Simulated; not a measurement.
# As2S3: the cost of one run

Method: DFT PBE, scalar-relativistic, plane waves, PAW.

1 further run of the same task is left out (it didn't finish). Runs told in other sessions of the task aren't counted.

### 1 The system as given

It takes space group P-3m1 (No. 164, trigonal). Conventional cell: a = 3.643 Å, b = 3.643 Å, c = 10.140 Å, α = 90.00°, β = 90.00°, γ = 120.00°. Around As (site symmetry 3m) lie 6 S at 2.50 to 2.70 Å. S (site symmetry -3m) is surrounded by 6 As at 2.70 Å. Around S (site symmetry 3m) lie 3 As at 2.50 Å.

Structure file:

```cif
data_structure
_symmetry_space_group_name_H-M 'P 1'
_symmetry_Int_Tables_number 1
_cell_length_a 3.6434
_cell_length_b 3.6434
_cell_length_c 10.1397
_cell_angle_alpha 90.000
_cell_angle_beta 90.000
_cell_angle_gamma 120.000
_cell_volume 116.57
loop_
_atom_site_label
_atom_site_type_symbol
_atom_site_fract_x
_atom_site_fract_y
_atom_site_fract_z
_atom_site_occupancy
As1 As 0.66667 0.33333 0.83251 1
As2 As 0.33333 0.66667 0.16749 1
S1 S 0.00000 0.00000 0.00000 1
S2 S 0.66667 0.33333 0.30137 1
S3 S 0.33333 0.66667 0.69863 1
```

The start is the relaxed end of an invented cell (made as: species swapped into a database cell of Gd2O3 (P-3m1, No. 164)), taken up again for a closer look.

### 2 A first look at the guess

File input.yaml:

```yaml
crystal:
  lattice:
    - [3.6434378, 0.0, 0.0]
    - [-1.8217189, 3.1553097, 0.0]
    - [0.0, 0.0, 10.1397393]
  atoms:
    - { symbol: As, position: [0.6666667, 0.3333333, 0.832508] }
    - { symbol: As, position: [0.3333333, 0.6666667, 0.167492] }
    - { symbol: S, position: [0.0, 0.0, 0.0] }
    - { symbol: S, position: [0.6666667, 0.3333333, 0.301373] }
    - { symbol: S, position: [0.3333333, 0.6666667, 0.698627] }
basis:
  ecutwfc: 420
kpoints:
  mp_grid: { grid: [6, 6, 2] }
hamiltonian:
  xc: pbe
scf:
  occupations: { method: gaussian, width: 0.1 }
  lower_state_search: "off"
output:
  forces: true
  stress: true
  eigenvalues: true
```

Command:

```sh
> dft run input.yaml --threads 1 --pin off --max-ram 3072MiB --backend cpu --events-out ev --progress --plain --runs-dir out
```

What time and memory should one allow on 1 thread of Intel Xeon 6975P-C (Granite Rapids), shared host?

About 1.7 s, with a peak of 0.42 GiB.
